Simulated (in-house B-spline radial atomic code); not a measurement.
# Ds⁴⁺: ionisation energy by several methods

How far do functionals differ on the ionisation energy of Ds⁴⁺? Each run solves Ds⁴⁺ and then the next ion ([Rn] 5f14 6d5).

Method: scalar-relativistic (X2C), several functionals, spin-polarised, exact exchange averaged over the configuration; spherical all-electron atom at the radial basis limit. Code: in-house B-spline radial atomic code version 1.

## 1. What is computed

```
element       : darmstadtium (Z = 110)
charge        : +4
electrons     : 106
configuration : [Rn] 5f14 6d5 7s1
nucleus       : Fermi, rms radius 6.052 fm
```

Outer shells as boxes (Hund's rule):

[Rn] 5f14 6d5 7s1
```
[Rn] core
5f [↑↓][↑↓][↑↓][↑↓][↑↓][↑↓][↑↓]
6d [↑ ][↑ ][↑ ][↑ ][↑ ]
7s [↑ ]
```

Where spins are not typed, each open shell is filled with up spins first.

The configuration is taken from the isoelectronic series, and need not be the lowest at this charge.

## 2. HSE06, a range-separated hybrid

Settings of the run:

```ini
Z = 110
electrons = 106.0
configuration = [Rn] 5f14 6d5 7s1
hamiltonian = x2c
method = hse06
spin_polarised = True
nucleus = fermi
rms_radius = 6.0522139476378785
mass_number = 282
atomic_mass = 282.166174
speed_of_light = 137.035999084
exact_exchange = averaged over the configuration
```

Command:

```console
$ python run_scf.py task.json out
```

One command runs all members of the session, one after another, from task.json.

Main fields of the result record, rounded:

```text
{
  "status": "converged",
  "scf [iteration, energy, orbital gradient]": [
    [1, -44762.583748, 2.98],
    [2, -44770.8221559, 0.299],
    [3, -44771.755173, 0.123],
    [4, -44771.8392424, 0.0479],
    [5, -44771.8482901, 0.0123],
    [6, -44771.849539, 0.0015],
    [7, -44771.8495568, 0.000151],
    [8, -44771.8495573, 2.54e-05],
    [9, -44771.8495573, 1.89e-06],
    [10, -44771.8495573, 2.59e-07]
  ],
  "energy [hartree]": {"total": -44771.8495573, "kinetic": 62661.718235, "nuclear": -122736.359266, "coulomb": 15992.0756881, "exact_exchange": -167.377230163, "xc": -521.906984705},
  "orbitals [hartree, bohr; first row names the columns]": [
    ["name", "occ", "eps", "<r>", "<r^2>", "<1/r>", "r_max"],
    ["1s up", 1.0, -6694.0402, 0.0091061, 0.00012577, 221.3, 0.0043828],
    ["1s down", 1.0, -6694.038, 0.0091061, 0.00012577, 221.3, 0.0043828],
    ["2s up", 1.0, -1352.3966, 0.041365, 0.0021087, 55.108, 0.035263],
    ["2s down", 1.0, -1352.3858, 0.041365, 0.0021087, 55.108, 0.035263],
    ["2p up", 3.0, -1046.8874, 0.041348, 0.0021249, 32.002, 0.031409],
    ["2p down", 3.0, -1046.8773, 0.041347, 0.0021249, 32.002, 0.031409],
    ["3s up", 1.0, -362.75766, 0.11016, 0.01408, 18.512, 0.10276],
    ["3s down", 1.0, -362.75336, 0.11016, 0.014079, 18.512, 0.10276],
    ["3p up", 3.0, -280.62261, 0.11828, 0.016385, 12.544, 0.10948],
    ["3p down", 3.0, -280.61872, 0.11828, 0.016385, 12.544, 0.10948],
    ["3d up", 5.0, -221.99971, 0.1106, 0.014296, 10.832, 0.09131],
    ["3d down", 5.0, -221.99196, 0.1106, 0.014297, 10.832, 0.091313],
    ["4s up", 1.0, -104.12246, 0.23678, 0.063531, 7.621, 0.22814],
    ["4s down", 1.0, -104.11242, 0.23678, 0.063534, 7.6204, 0.22815],
    ["4p up", 3.0, -77.302989, 0.26207, 0.078214, 5.6322, 0.25145],
    ["4p down", 3.0, -77.294677, 0.26207, 0.078211, 5.632, 0.25145],
    ["4d up", 5.0, -55.242791, 0.27312, 0.085815, 4.89, 0.25621],
    ["4d down", 5.0, -55.231727, 0.27313, 0.085815, 4.8898, 0.25622],
    ["5s up", 1.0, -27.826883, 0.47154, 0.24887, 3.4084, 0.45652],
    ["5s down", 1.0, -27.802643, 0.47163, 0.24898, 3.4078, 0.45654],
    ["5p up", 3.0, -18.898934, 0.53856, 0.32569, 2.6293, 0.51593],
    ["5p down", 3.0, -18.877922, 0.53868, 0.32581, 2.6283, 0.51603],
    ["4f up", 7.0, -35.484394, 0.26027, 0.078136, 4.5002, 0.21625],
    ["4f down", 7.0, -35.476638, 0.26025, 0.078124, 4.5005, 0.21625],
    ["5d up", 5.0, -10.993603, 0.61489, 0.42849, 2.1905, 0.57264],
    ["5d down", 5.0, -10.972092, 0.61473, 0.42808, 2.1901, 0.57291],
    ["6s up", 1.0, -6.3027717, 0.98087, 1.0722, 1.4587, 0.91717],
    ["6s down", 1.0, -6.2097583, 0.97208, 1.0526, 1.4762, 0.91322],
    ["6p up", 3.0, -3.9262978, 1.2064, 1.6259, 1.0942, 1.1018],
    ["6p down", 3.0, -3.7559288, 1.1893, 1.5808, 1.115, 1.0908],
    ["5f up", 7.0, -3.9828122, 0.75271, 0.66125, 1.7267, 0.64085],
    ["5f down", 7.0, -3.9498324, 0.74605, 0.6476, 1.7383, 0.64019],
    ["6d up", 5.0, -1.9437131, 1.6282, 2.9868, 0.78247, 1.4253],
    ["7s up", 1.0, -1.7898123, 2.1469, 5.1115, 0.61531, 1.9987]
  ],
  "sum_r [bohr^k]": {"-1": 1209.215, "1": 51.04821, "2": 50.52262},
  "radius_at_0.001 [bohr]": 3.497,
  "radius_enclosing_fraction [bohr]": {"0.5": 0.3019, "0.9": 1.134, "0.99": 2.29},
  "slater [hartree]": {"F0(6d up,6d up)": 0.55314, "F2(6d up,6d up)": 0.30121, "F4(6d up,6d up)": 0.2045, "F0(6d up,7s up)": 0.4649, "G2(6d up,7s up)": 0.15809, "F0(7s up,7s up)": 0.41848},
  "ionisation_energy [hartree]": 1.93793298
}
```

Wall time 5.8 s (1 thread, shared host).

The run also solves the next ion with the same method; the record keeps the difference, ionisation_energy. radius_at_0.001 is where the density falls to 0.001 electrons per bohr³.

Radial density 4πr²n(r) and radial functions P(r) = rR(r):

| r (bohr) | 4πr²n | 6d up | 7s up |
| --- | --- | --- | --- |
| 0.00139 | 131.6 | 0.0001 | 0.0988 |
| 0.00219 | 168.4 | 0.0003 | 0.1075 |
| 0.00344 | 193.9 | 0.0008 | 0.1064 |
| 0.00541 | 192.4 | 0.0023 | 0.0863 |
| 0.00850 | 162.6 | 0.0070 | 0.0380 |
| 0.0134 | 145.6 | 0.0200 | -0.0393 |
| 0.0210 | 192.2 | 0.0523 | -0.1121 |
| 0.0330 | 229.4 | 0.1185 | -0.1029 |
| 0.0519 | 180.6 | 0.2061 | 0.0462 |
| 0.0816 | 219.3 | 0.2061 | 0.1666 |
| 0.128 | 177.9 | -0.0385 | -0.0436 |
| 0.202 | 172.5 | -0.3059 | -0.2082 |
| 0.317 | 103.7 | 0.0260 | 0.2169 |
| 0.498 | 71.85 | 0.4550 | 0.0994 |
| 0.783 | 41.86 | -0.1224 | -0.4634 |
| 1.23 | 16.80 | -0.8580 | 0.1556 |
| 1.93 | 4.563 | -0.7269 | 0.8318 |
| 3.04 | 0.4589 | -0.2199 | 0.4533 |
| 4.78 | 0.004841 | -0.0181 | 0.0565 |
| 7.51 | 8.908e-07 | -0.0002 | 0.0009 |

On the record's full grid the radial density has clear maxima near r = 0.0043, 0.033, 0.10, 0.20 bohr.

X-ray form factor of the spherical density:

| sinθ/λ (1/Å) | f (electrons) |
| --- | --- |
| 0 | 106.000 |
| 0.1 | 102.496 |
| 0.2 | 94.066 |
| 0.3 | 84.351 |
| 0.4 | 75.401 |
| 0.6 | 61.194 |
| 0.8 | 51.038 |
| 1 | 43.681 |
| 1.4 | 33.887 |
| 1.8 | 27.095 |
| 2.5 | 18.581 |
| 4 | 11.713 |
| 6 | 7.123 |

## 3. TPSSh, a global hybrid

Settings: those of step 2 with these lines changed.

```diff
@@ -4,3 +4,3 @@
 hamiltonian = x2c
-method = hse06
+method = tpssh
 spin_polarised = True
```

Main fields:

```text
{
  "status": "converged",
  "iterations": 9,
  "energy [hartree]": {"total": -44770.4914614, "kinetic": 62656.4707427, "nuclear": -122729.850954, "coulomb": 15990.7746105, "exact_exchange": -67.6029877985, "xc": -620.282872705},
  "orbitals [hartree, bohr; first row names the columns]": [
    ["name", "occ", "eps", "<r>"],
    ["1s up", 1.0, -6689.1803, 0.0091068],
    ["1s down", 1.0, -6689.1786, 0.0091068],
    ["2s up", 1.0, -1350.1858, 0.041364],
    ["2s down", 1.0, -1350.1773, 0.041364],
    ["2p up", 3.0, -1045.1105, 0.041342],
    ["2p down", 3.0, -1045.1025, 0.041342],
    ["3s up", 1.0, -361.62722, 0.11016],
    ["3s down", 1.0, -361.62401, 0.11016],
    ["3p up", 3.0, -279.68361, 0.11828],
    ["3p down", 3.0, -279.68043, 0.11828],
    ["3d up", 5.0, -221.18619, 0.1106],
    ["3d down", 5.0, -221.17954, 0.1106],
    ["4s up", 1.0, -103.54394, 0.23679],
    ["4s down", 1.0, -103.53617, 0.23679],
    ["4p up", 3.0, -76.822616, 0.26211],
    ["4p down", 3.0, -76.816335, 0.2621],
    ["4d up", 5.0, -54.848429, 0.27322],
    ["4d down", 5.0, -54.840034, 0.27322],
    ["5s up", 1.0, -27.548752, 0.47146],
    ["5s down", 1.0, -27.528534, 0.47155],
    ["5p up", 3.0, -18.677512, 0.53852],
    ["5p down", 3.0, -18.660934, 0.53868],
    ["4f up", 7.0, -35.199224, 0.2604],
    ["4f down", 7.0, -35.191903, 0.26038],
    ["5d up", 5.0, -10.834782, 0.61485],
    ["5d down", 5.0, -10.819016, 0.61465],
    ["6s up", 1.0, -6.2050861, 0.98029],
    ["6s down", 1.0, -6.1340983, 0.97151],
    ["6p up", 3.0, -3.8614559, 1.2061],
    ["6p down", 3.0, -3.7199481, 1.1896],
    ["5f up", 7.0, -3.9092197, 0.75292],
    ["5f down", 7.0, -3.8781929, 0.74681],
    ["6d up", 5.0, -1.9191433, 1.6291],
    ["7s up", 1.0, -1.7761346, 2.1412]
  ],
  "sum_r [bohr^k]": {"-1": 1209.131, "1": 51.05463, "2": 50.52698},
  "ionisation_energy [hartree]": 1.93516349
}
```

It took 1.7 s on 1 thread, shared host.

Meta-GGA runs start from a PBE run whose iterations are not counted.

## 4. CAM-B3LYP, a range-separated hybrid

Settings: those of step 3 with these lines changed.

```diff
@@ -4,3 +4,3 @@
 hamiltonian = x2c
-method = tpssh
+method = camb3lyp
 spin_polarised = True
```

Main fields:

```text
{
  "status": "converged",
  "iterations": 10,
  "energy [hartree]": {"total": -44774.693012, "kinetic": 62669.534577, "nuclear": -122744.08669, "coulomb": 15991.9909101, "exact_exchange": -137.394365201, "xc": -554.737444222},
  "orbitals [hartree, bohr; first row names the columns]": [
    ["name", "occ", "eps", "<r>"],
    ["1s up", 1.0, -6691.6365, 0.0091066],
    ["1s down", 1.0, -6691.6343, 0.0091066],
    ["2s up", 1.0, -1351.5664, 0.041367],
    ["2s down", 1.0, -1351.5562, 0.041367],
    ["2p up", 3.0, -1046.3222, 0.041346],
    ["2p down", 3.0, -1046.3128, 0.041345],
    ["3s up", 1.0, -362.35362, 0.11017],
    ["3s down", 1.0, -362.34932, 0.11017],
    ["3p up", 3.0, -280.33207, 0.11829],
    ["3p down", 3.0, -280.32808, 0.11828],
    ["3d up", 5.0, -221.79923, 0.11059],
    ["3d down", 5.0, -221.79186, 0.11059],
    ["4s up", 1.0, -103.93525, 0.2368],
    ["4s down", 1.0, -103.92567, 0.2368],
    ["4p up", 3.0, -77.168725, 0.26216],
    ["4p down", 3.0, -77.160554, 0.26216],
    ["4d up", 5.0, -55.171079, 0.27321],
    ["4d down", 5.0, -55.160636, 0.27321],
    ["5s up", 1.0, -27.81026, 0.47113],
    ["5s down", 1.0, -27.787903, 0.4712],
    ["5p up", 3.0, -18.886096, 0.53835],
    ["5p down", 3.0, -18.865944, 0.53843],
    ["4f up", 7.0, -35.4656, 0.26033],
    ["4f down", 7.0, -35.457775, 0.26031],
    ["5d up", 5.0, -11.00925, 0.61488],
    ["5d down", 5.0, -10.98816, 0.6147],
    ["6s up", 1.0, -6.3566841, 0.97964],
    ["6s down", 1.0, -6.2750162, 0.97266],
    ["6p up", 3.0, -3.984277, 1.2064],
    ["6p down", 3.0, -3.8322976, 1.1914],
    ["5f up", 7.0, -4.0367884, 0.75272],
    ["5f down", 7.0, -4.0043982, 0.74687],
    ["6d up", 5.0, -2.0024846, 1.6291],
    ["7s up", 1.0, -1.8501651, 2.1479]
  ],
  "sum_r [bohr^k]": {"-1": 1209.301, "1": 51.06487, "2": 50.5843},
  "ionisation_energy [hartree]": 1.93332564
}
```

Run time: 9.1 s. Hardware: 1 thread, shared host.

## 5. B97-1, a global hybrid

Settings: those of step 4 with these lines changed.

```diff
@@ -4,3 +4,3 @@
 hamiltonian = x2c
-method = camb3lyp
+method = b97_1
 spin_polarised = True
```

Main fields:

```text
{
  "status": "converged",
  "iterations": 10,
  "energy [hartree]": {"total": -44772.5717737, "kinetic": 62665.2043392, "nuclear": -122740.291949, "coulomb": 15992.5117704, "exact_exchange": -141.968358882, "xc": -548.027575443},
  "orbitals [hartree, bohr; first row names the columns]": [
    ["name", "occ", "eps", "<r>"],
    ["1s up", 1.0, -6691.4706, 0.009107],
    ["1s down", 1.0, -6691.4685, 0.009107],
    ["2s up", 1.0, -1351.7151, 0.041369],
    ["2s down", 1.0, -1351.7048, 0.041369],
    ["2p up", 3.0, -1046.3865, 0.04135],
    ["2p down", 3.0, -1046.3769, 0.04135],
    ["3s up", 1.0, -362.41937, 0.11018],
    ["3s down", 1.0, -362.41461, 0.11018],
    ["3p up", 3.0, -280.3674, 0.1183],
    ["3p down", 3.0, -280.36298, 0.1183],
    ["3d up", 5.0, -221.83156, 0.11059],
    ["3d down", 5.0, -221.82377, 0.1106],
    ["4s up", 1.0, -103.92287, 0.23682],
    ["4s down", 1.0, -103.91315, 0.23683],
    ["4p up", 3.0, -77.142188, 0.26221],
    ["4p down", 3.0, -77.133612, 0.26221],
    ["4d up", 5.0, -55.14158, 0.27324],
    ["4d down", 5.0, -55.130539, 0.27324],
    ["5s up", 1.0, -27.768716, 0.47103],
    ["5s down", 1.0, -27.746833, 0.47112],
    ["5p up", 3.0, -18.827992, 0.53835],
    ["5p down", 3.0, -18.809265, 0.53846],
    ["4f up", 7.0, -35.429749, 0.26032],
    ["4f down", 7.0, -35.421668, 0.2603],
    ["5d up", 5.0, -10.943675, 0.61496],
    ["5d down", 5.0, -10.924567, 0.6148],
    ["6s up", 1.0, -6.2936114, 0.97946],
    ["6s down", 1.0, -6.2098798, 0.97119],
    ["6p up", 3.0, -3.9171694, 1.205],
    ["6p down", 3.0, -3.7624806, 1.1907],
    ["5f up", 7.0, -3.9675436, 0.753],
    ["5f down", 7.0, -3.9373412, 0.74682],
    ["6d up", 5.0, -1.9420507, 1.6255],
    ["7s up", 1.0, -1.7898712, 2.1396]
  ],
  "sum_r [bohr^k]": {"-1": 1209.272, "1": 51.03405, "2": 50.45385},
  "ionisation_energy [hartree]": 1.92869446
}
```

Wall time 1.2 s (1 thread, shared host).

## 6. M06-2X, a global hybrid

Settings: those of step 5 with these lines changed.

```diff
@@ -4,3 +4,3 @@
 hamiltonian = x2c
-method = b97_1
+method = m062x
 spin_polarised = True
```

Main fields:

```text
{
  "status": "converged",
  "iterations": 26,
  "energy [hartree]": {"total": -44776.1654162, "kinetic": 62660.5968739, "nuclear": -122738.541336, "coulomb": 15995.426656, "exact_exchange": -365.058745272, "xc": -328.588864301},
  "orbitals [hartree, bohr; first row names the columns]": [
    ["name", "occ", "eps", "<r>"],
    ["1s up", 1.0, -6707.4143, 0.0091049],
    ["1s down", 1.0, -6707.412, 0.0091049],
    ["2s up", 1.0, -1356.1625, 0.041381],
    ["2s down", 1.0, -1356.1521, 0.041381],
    ["2p up", 3.0, -1050.366, 0.041348],
    ["2p down", 3.0, -1050.3558, 0.041348],
    ["3s up", 1.0, -364.3764, 0.11025],
    ["3s down", 1.0, -364.36887, 0.11025],
    ["3p up", 3.0, -282.19756, 0.11833],
    ["3p down", 3.0, -282.19153, 0.11833],
    ["3d up", 5.0, -223.44061, 0.1106],
    ["3d down", 5.0, -223.43183, 0.1106],
    ["4s up", 1.0, -104.93304, 0.23703],
    ["4s down", 1.0, -104.91953, 0.23703],
    ["4p up", 3.0, -78.067483, 0.26246],
    ["4p down", 3.0, -78.055083, 0.26246],
    ["4d up", 5.0, -55.951019, 0.27329],
    ["4d down", 5.0, -55.935094, 0.27331],
    ["5s up", 1.0, -28.326985, 0.47012],
    ["5s down", 1.0, -28.304169, 0.47011],
    ["5p up", 3.0, -19.236623, 0.53834],
    ["5p down", 3.0, -19.210261, 0.53826],
    ["4f up", 7.0, -36.049379, 0.26015],
    ["4f down", 7.0, -36.041021, 0.26014],
    ["5d up", 5.0, -11.258951, 0.61602],
    ["5d down", 5.0, -11.223876, 0.61613],
    ["6s up", 1.0, -6.5863571, 0.97645],
    ["6s down", 1.0, -6.5001674, 0.96993],
    ["6p up", 3.0, -4.1037917, 1.2021],
    ["6p down", 3.0, -3.9278984, 1.1806],
    ["5f up", 7.0, -4.1526355, 0.75331],
    ["5f down", 7.0, -4.1115831, 0.74758],
    ["6d up", 5.0, -2.0247207, 1.6267],
    ["7s up", 1.0, -1.8727702, 2.1242]
  ],
  "sum_r [bohr^k]": {"-1": 1209.202, "1": 50.99859, "2": 50.32215},
  "ionisation_energy [hartree]": 1.94911593
}
```

It took 3.5 s on 1 thread, shared host.

## 7. All methods side by side

| method | rung | total energy (hartree) | ΔSCF (eV) | −ε highest (eV) |
| --- | --- | --- | --- | --- |
| TPSSh | global hybrid | -44770.4915 | 52.658 | 48.331 (7s up) |
| B97-1 | global hybrid | -44772.5718 | 52.482 | 48.705 (7s up) |
| M06-2X | global hybrid | -44776.1654 | 53.038 | 50.961 (7s up) |
| HSE06 | range-separated hybrid | -44771.8496 | 52.734 | 48.703 (7s up) |
| CAM-B3LYP | range-separated hybrid | -44774.6930 | 52.608 | 50.346 (7s up) |

What this shows: For the ionisation energy the methods span 0.556 eV, from B97-1 (52.482 eV) to M06-2X (53.038 eV), which is 1.1 % of the mean. No tabulated value is at hand. Relativistic terms that a run leaves out are large in so heavy an atom.

What each method cost (CPU seconds, one thread, shared host; runs marked * also made radial tables):

| method | CPU time |
| --- | --- |
| B97-1 | 1.2 s |
| TPSSh* | 1.7 s |
| M06-2X | 3.5 s |
| HSE06* | 5.8 s |
| CAM-B3LYP* | 9.1 s |
